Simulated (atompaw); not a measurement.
# Pseudopotential generation for osmium: PAW (atompaw), PBE

Aim: build the potential from the settings below, then test how well it stands in for the atom: scattering, ghost states and the plane-wave cutoff that it needs.

Method: atompaw 4.2.0.5, PBE, scalar-relativistic.

### Step 1. The atom and the settings

Typed settings, in words:

```
element                 : osmium (Os, Z = 76)
type                    : PAW
frozen core             : [Kr] 4d10
valence charge          : 30
reference configuration : 4f14 5s2 5p6 5d6 6s2 6p0
partial waves           : 5s (bound): rc 1.75 bohr; 6s (bound): rc 2.35 bohr; 5p (bound): rc 1.60 bohr; 6p (bound, empty): rc 2.35 bohr; 5d (bound): rc 2.35 bohr; 5d channel at 1.35 Ry: rc 2.35 bohr; 4f (bound): rc 1.05 bohr; 4f channel at -3.25 Ry: rc 1.05 bohr
local potential         : vpsmatchnc scheme with l = 4 at 0 Ry, radius 2.15 bohr
core correction         : smooth core density matched at 1.30 bohr
augmentation charge     : sinc compensation charge, radius 1.80 bohr; PAW radius 2.35 bohr; waves and projectors: custom polynom vanderbiltortho
```

The nodes and maxima of the atom's own shells, from an earlier all-electron run, set the scale for the radii.

All-electron outer shells of the reference configuration (PBE, scalar-relativistic, ld1.x):

```json
{"shell": "4p", "level (eV)": "-471.68", "outermost node (bohr)": "0.23", "outermost maximum (bohr)": "0.42"}
{"shell": "4d", "level (eV)": "-272.86", "outermost node (bohr)": "0.21", "outermost maximum (bohr)": "0.44"}
{"shell": "5s", "level (eV)": "-91.55", "outermost node (bohr)": "0.51", "outermost maximum (bohr)": "0.91"}
{"shell": "4f", "level (eV)": "-51.98", "outermost node (bohr)": "–", "outermost maximum (bohr)": "0.40"}
{"shell": "5p", "level (eV)": "-50.84", "outermost node (bohr)": "0.55", "outermost maximum (bohr)": "1.03"}
{"shell": "5d", "level (eV)": "-6.25", "outermost node (bohr)": "0.60", "outermost maximum (bohr)": "1.36"}
{"shell": "6s", "level (eV)": "-6.15", "outermost node (bohr)": "1.20", "outermost maximum (bohr)": "2.48"}
{"shell": "6p", "level (eV)": "-1.27", "outermost node (bohr)": "1.44", "outermost maximum (bohr)": "3.56"}
```

### Step 2. Generation

Input file Os.input:

```
Os 76
GGA-PBE scalarrelativistic loggrid 2001 logderivrange -9 5 351
6 6 5 4 0 0
6 1 0
5 2 6
0 0 0
c
c
c
c
v
v
c
c
c
v
v
c
c
v
v
3
2.35 1.80 2.15 1.30
n
n
y
1.35
n
y
-3.25
n
custom polynom vanderbiltortho sinc
4 0 vpsmatchnc
1.75
2.35
1.60
2.35
2.35
2.35
1.05
1.05
PWSCFOUT
UPFDX 0.0125d0 UPFXMIN -7.d0 UPFZMESH 76.d0
END
```

Launch:

```
$ atompaw < Os.input > Os.log
```

What the program wrote to the file Os (summary file):

```text
 Completed calculations for Os (AE)

 Exchange-correlation type: GGA, Perdew-Burke-Ernzerhof

 Radial integration grid is logarithmic 
 r0 =   9.0108695E-05 h =   6.8482608E-03   n =      2001 rmax =   8.0000000E+01

 Scalar relativistic calculation

 AEatom converged in  34 iterations
   nz     =  76.00
   delta  =       9.161056214121E-17

 All Electron Orbital energies:         
  n  l      occupancy      energy
  1  0      2.0000000E+00 -5.4301470E+03
  2  0      2.0000000E+00 -9.4569877E+02
  3  0      2.0000000E+00 -2.2007853E+02
  4  0      2.0000000E+00 -4.6444996E+01
  5  0      2.0000000E+00 -6.7289619E+00
  6  0      2.0000000E+00 -4.5178831E-01
  2  1      6.0000000E+00 -8.2335985E+02
  3  1      6.0000000E+00 -1.8416369E+02
  4  1      6.0000000E+00 -3.4667837E+01
  5  1      6.0000000E+00 -3.7366572E+00
  6  1      0.0000000E+00 -9.3280627E-02
  3  2      1.0000000E+01 -1.4407725E+02
  4  2      1.0000000E+01 -2.0054901E+01
  5  2      6.0000000E+00 -4.5974895E-01
  4  3      1.4000000E+01 -3.8203624E+00

 Total energy
   Total                    :   -34507.70723428601195

 ---
 Completed calculations for Os (SC)

 Exchange-correlation type: GGA, Perdew-Burke-Ernzerhof

 Radial integration grid is logarithmic 
 r0 =   9.0108695E-05 h =   6.8482608E-03   n =      2001 rmax =   8.0000000E+01

 Scalar relativistic calculation

 SCatom converged in   3 iterations
   nz     =  76.00
   delta  =       2.935162581397E-17

 Valence Electron Orbital energies:         
  n  l      occupancy      energy
   5  0      2.0000000E+00 -6.7289619E+00
   6  0      2.0000000E+00 -4.5178831E-01
   5  1      6.0000000E+00 -3.7366572E+00
   6  1      0.0000000E+00 -9.3280627E-02
   5  2      6.0000000E+00 -4.5974895E-01
   4  3      1.4000000E+01 -3.8203624E+00

 Total energy
   Total                    :   -34507.70723424759490
   Valence                  :    -1482.70097139780319

 PAW parameters: 
       lmax =            3
         rc =    2.3516921180862398     
        irc =         1486
   rc_shape =    1.8004582511035188     
    rc_vloc =    2.1513685206104878     
    rc_core =    1.3049359435324446     
   Vloc: VPS match (norm-conservation) with l= 4;e=   0.0000E+00
   Projector type: polynomial pseudization + Vanderbilt ortho.
   Sinc^2 compensation charge shape zeroed at   1.8005E+00

 Number of basis functions     8
 No.   n  nodes  l      Energy         Cp coeff         Occ
  1    5    4    0   -0.6728962E+01  0.1274283E+00  0.2000000E+01
  2    6    5    0   -0.4517883E+00  0.2762802E+01  0.2000000E+01
  3    5    3    1   -0.3736657E+01  0.3289012E+00  0.6000000E+01
  4    6    4    1   -0.9328063E-01  0.1975485E+02  0.0000000E+00
  5    5    2    2   -0.4597490E+00  0.3852487E+00  0.6000000E+01
  6  999    3    2    0.1350000E+01  0.2502522E-01  0.0000000E+00
  7    4    0    3   -0.3820362E+01  0.1036863E+03  0.1400000E+02
  8  999    1    3   -0.3250000E+01  0.1903588E+04  0.0000000E+00

 Eigenvalues of overlap operator (in the basis of projectors):
    1        3.61595922E-01
    2        5.74964620E-01
    3        1.49175196E+00
    4        1.52996096E+01
    5        7.37888818E+01
    6        1.63119273E+02
    7        1.71323254E+03
    8        3.35169794E+03

 Orbital leakage outside PAW augmentation regions
   orb  is_core?  %out_of_sphere
   1 0    T           0.00
   2 0    T           0.00
   3 0    T           0.00
   4 0    T           0.00
   5 0    F           0.16
   6 0    F          69.88
   2 1    T          -0.00
   3 1    T           0.00
   4 1    T           0.00
   5 1    F           1.10
   6 1    F          93.06
   3 2    T           0.00
   4 2    T           0.00
   5 2    F          20.85
   4 3    F           0.02

 Summary of PAW energies
   Total valence energy     :  -1482.70099638116949
   Smooth energy            :    106.28284598175514
   One center               :  -1588.98384236292463
   Smooth kinetic           :    155.88302259305894
   Vloc energy              :    -45.88147590399143
   Smooth exch-corr         :    -28.15311571649303
   One-center xc            :   -648.15565159803259
```

Wall time 13 s (1 thread of AMD EPYC 7R43, shared host).

Partial waves on a coarse radial grid (AE all-electron, PS pseudo):

```tsv
r (bohr)	4f AE	4f PS
0.090	0.1525	0.0008
0.181	0.6866	0.0127
0.271	1.1435	0.0573
0.362	1.3487	0.1554
0.452	1.3505	0.3058
0.542	1.2450	0.4832
0.633	1.0949	0.6420
0.723	0.9390	0.7306
0.813	0.7924	0.7284
0.904	0.6606	0.6517
0.994	0.5480	0.5478
1.085	0.4514	0.4514
1.175	0.3716	0.3716
1.265	0.3052	0.3052
1.356	0.2498	0.2498
1.446	0.2048	0.2048
1.537	0.1675	0.1675
1.627	0.1373	0.1373
1.717	0.1126	0.1126
1.808	0.0922	0.0922
1.898	0.0757	0.0757
1.988	0.0622	0.0622
2.079	0.0511	0.0511
2.169	0.0421	0.0421
2.260	0.0346	0.0346
2.350	0.0285	0.0285
```

### Step 3. Scattering by logarithmic derivatives

Taken from the files of the generation run. The phase is arctan(r·u′/u) with u = r·R, unwrapped, with energies in Ry. A pole is an energy at which the radial function vanishes at the test radius. The pseudo phase is shifted by a multiple of π to meet the all-electron one at the reference energy. Levels narrower than the energy grid can be missing from the poles. The last column is the largest difference on the grid between −1 and +1 Ry.

```tsv
channel	radius (bohr)	reference (Ry)	poles AE	poles PS	window around the reference with phases within 0.05 rad (Ry)	largest difference near zero (rad)
s	2.35	-0.45	-6.69, 3.12	-6.69, 2.35	below 2.1	0.018
p	2.35	-0.09	-3.60	-3.60, 3.45	below 1.0	0.029
d	2.35	-0.46	0.31	0.31	the whole range	0.000
f	2.35	-3.82	-3.82, 4.53	-3.82, 4.68	the whole range	0.002
```

Phases (rad) along the scan:

```tsv
E (Ry)	p AE	p PS	s AE	s PS
-9.00	1.419	1.418	1.413	1.413
-8.52	1.414	1.413	1.407	1.406
-8.04	1.408	1.407	1.399	1.398
-7.56	1.401	1.400	1.386	1.385
-7.08	1.394	1.393	1.355	1.354
-6.60	1.385	1.383	-1.675	-1.675
-6.12	1.374	1.373	-1.742	-1.743
-5.64	1.360	1.358	-1.761	-1.762
-5.16	1.340	1.338	-1.776	-1.777
-4.68	1.304	1.302	-1.792	-1.794
-4.20	1.196	1.193	-1.810	-1.812
-3.72	-1.381	-1.381	-1.832	-1.834
-3.24	-1.710	-1.712	-1.860	-1.863
-2.76	-1.771	-1.772	-1.898	-1.900
-2.28	-1.811	-1.812	-1.950	-1.953
-1.80	-1.850	-1.852	-2.031	-2.034
-1.32	-1.897	-1.898	-2.170	-2.173
-0.84	-1.960	-1.961	-2.450	-2.452
-0.36	-2.055	-2.055	-3.068	-3.069
0.12	-2.218	-2.218	-3.849	-3.857
0.60	-2.542	-2.552	-4.259	-4.274
1.08	-3.187	-3.248	-4.449	-4.471
1.56	-3.875	-3.971	-4.553	-4.584
2.04	-4.237	-4.329	-4.620	-4.665
2.52	-4.415	-4.510	-4.667	-4.740
3.00	-4.517	-4.624	-4.705	-4.845
3.48	-4.583	-4.717	-4.736	-5.180
3.96	-4.631	-4.818	-4.764	-7.307
4.44	-4.667	-4.979	-4.791	-7.677
4.92	-4.697	-5.434	-4.819	-7.770
```

### Step 4. Plane-wave convergence, by spherical Bessel functions

This step uses the generator's waves and projectors in a separate script. Basis: spherical Bessel functions vanishing at 20 bohr, q² up to the cutoff; potential fixed at the reference.

All-electron valence levels (Ry): 5s -6.7290, 6s -0.4518, 5p -3.7367, 6p -0.0933, 5d -0.4597, 4f -3.8204. The lowest levels of each channel (Ry) by cutoff; the last column sums, over occupied levels, occupation times the distance from the level at 400 Ry. A positive value at high cutoff is not a bound level.

```tsv
cutoff (Ry)	s #1	s #2	p #1	p #2	d #1	f #1	Σ f·Δε (mRy)
8	-6.1564	-0.4487	-0.1413	0.0426	-0.2301	0.1124	79160.0
15	-6.7142	-0.4516	-3.5002	-0.0931	-0.4549	0.1124	56536.5
25	-6.7277	-0.4518	-3.7330	-0.0932	-0.4590	0.1124	55087.7
40	-6.7289	-0.4518	-3.7357	-0.0933	-0.4597	-0.6407	44520.3
55	-6.7289	-0.4518	-3.7366	-0.0933	-0.4597	-2.7622	14815.0
90	-6.7290	-0.4518	-3.7367	-0.0933	-0.4597	-3.7651	773.3
120	-6.7290	-0.4518	-3.7367	-0.0933	-0.4597	-3.8097	148.2
180	-6.7290	-0.4518	-3.7367	-0.0933	-0.4597	-3.8187	22.3
230	-6.7290	-0.4518	-3.7367	-0.0933	-0.4597	-3.8196	9.7
260	-6.7290	-0.4518	-3.7367	-0.0933	-0.4597	-3.8200	4.6
400	-6.7290	-0.4518	-3.7367	-0.0933	-0.4597	-3.8203	0.0
```

The sum stays within 10 mRy from 230 Ry and within 1 mRy only somewhere over 300 Ry. The sum leaves out empty levels, which can need more. Ghost test: no level below the all-electron spectrum of its channel (s, p, d, f tested).

### Step 5. Outcome

```
                                                quantity                                              value
               cutoffs for 10 and 1 mRy, occupied levels                             230 Ry and over 300 Ry
                                            bound ghosts                                         none found
largest phase difference near zero energy, channels read                                          0.029 rad
         lowest eigenvalue of the overlap (Bessel basis)                                          0.461 (s)
        share of valence orbitals outside the PAW sphere  5s 0 %, 6s 70 %, 5p 1 %, 6p 93 %, 5d 21 %, 4f 0 %
                                                UPF file                                            written
```

By its cutoff, 230 Ry for the looser tolerance, it is very hard. The tighter tolerance needs over 300 Ry, and converged work needs a cutoff nearer that. The slowest occupied level is 4f: taken alone it needs 200 Ry to come within 1 mRy, against 40 Ry for 5p. No bound ghost shows below the valence levels. Near zero energy the phases of the channels with partial waves agree within 0.029 rad. All of this concerns the isolated atom, not yet a solid.
